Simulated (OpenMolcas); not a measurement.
# BSiH3ClO (SMILES [SiH3]O[B]Cl): UB3LYP/ANO-RCC-VDZP (DKH2, RICD fitting)

Wanted: the energy along one coordinate of BSiH3ClO. 

Program for the calculation: OpenMolcas 26.06.

**1. The system as given**

BSiH3ClO has 7 atoms, charge 0, and is taken as a doublet. SMILES: `[SiH3]O[B]Cl`. Geometry: relaxed at PBE0-D4/def2-TZVP. This is one conformer, not always the lowest.

Bond lengths: Si1–O2 1.667 Å, O2–B3 1.324 Å, B3–Cl4 1.747 Å, Si1–H5 1.480 Å, Si1–H6 1.482 Å, Si1–H7 1.480 Å. Angles: Si1–O2–B3 133.9°, O2–B3–Cl4 123.5°, O2–Si1–H5 107.1°, O2–Si1–H6 109.9°, O2–Si1–H7 107.2°, H5–Si1–H6 110.9°, H5–Si1–H7 110.6°, H6–Si1–H7 110.9°.

**2. An energy scan at UB3LYP/ANO-RCC-VDZP (DKH2, RICD fitting)**

point1.xyz

```xyz
7
R = 1.332
Si    -0.635733     0.743589     0.504729
O     -0.017833    -0.680211    -0.103671
B      1.193467    -1.073911    -0.466671
Cl     1.542267    -2.668611    -1.089171
H     -1.201300     0.456800     1.676100
H      0.452867     1.734789     0.671129
H     -1.649033     1.228589    -0.458471
```

run.input

```
* BClH3OSi Kohn-Sham DFT
&GATEWAY
Coord
point1.xyz
Basis
ANO-RCC-VDZP
Group
NoSym
RICD
&SEWARD
&SCF
UHF
Spin
2
KSDFT
B3LYP
Iterations
100
PrOrbitals
0
>>> ForEach K in (1, 2, 3, 4, 5, 6, 7, 8, 9)
&GATEWAY
Coord
$CurrDir/point$K.xyz
Basis
ANO-RCC-VDZP
Group
NoSym
RICD
&SEWARD
&SCF
UHF
Spin
2
KSDFT
B3LYP
Iterations
100
PrOrbitals
0
FileOrb
$Project.UhfOrb
>>> EndDo
```

The run is started by

```sh
$ export MOLCAS_MEM=1860
$ pymolcas run.input > run.log
```

The log of the run:

```text
--- Start Module: gateway ---
[...]
--- Stop Module: gateway /rc=_RC_ALL_IS_WELL_ ---
[...]
      Basis functions           79
[...]
       Convergence after  13 Iterations
[...]
::    Total KS-DFT energy                            -853.8009391726
[...]
       Convergence after   2 Iterations
[...]
::    Total KS-DFT energy                            -853.8009391726
[...]
--- Start Module: seward ---
[...]
--- Stop Module: seward /rc=_RC_ALL_IS_WELL_ ---
[...]
--- Start Module: scf ---
[...]
       Convergence after  10 Iterations
[...]
::    Total KS-DFT energy                            -853.6574915926
[...]
      Total spin, S                                     0.9123165438
[...]
      Total electronic charge=   47.000000
      Total            charge=   -0.000000
[...]
      Dipole Moment (debye):
      Origin of the operator (angstrom)=    1.8060   -0.3254   -3.0131
                   X= -9.2641E-01               Y=  1.4810E+00               Z=  5.8474E-01           Total=  1.8422E+00
      Quadrupole Moment (debye*angstrom):
[...]
--- Stop Module: scf /rc=_RC_ALL_IS_WELL_ ---
[...]
```

It took 2.9 min on 1 thread of Intel Xeon Platinum 8259CL at 2.50GHz (Skylake/Cascade Lake), shared host; peak memory 0.095 GiB.

The scan, from its lowest point:

```tsv
H5–Si1 (Å)	energy (kJ/mol)
1.332	25.7
1.480	0.0
1.628	15.1
1.850	73.0
2.146	168.9
2.516	279.8
2.959	359.6
3.551	393.1
4.439	402.3
```

**3. Summary of results**

Level: UB3LYP/ANO-RCC-VDZP (DKH2, RICD fitting).

| quantity | value |
| --- | --- |
| lowest energy of the scan | -853.81073 Eh |
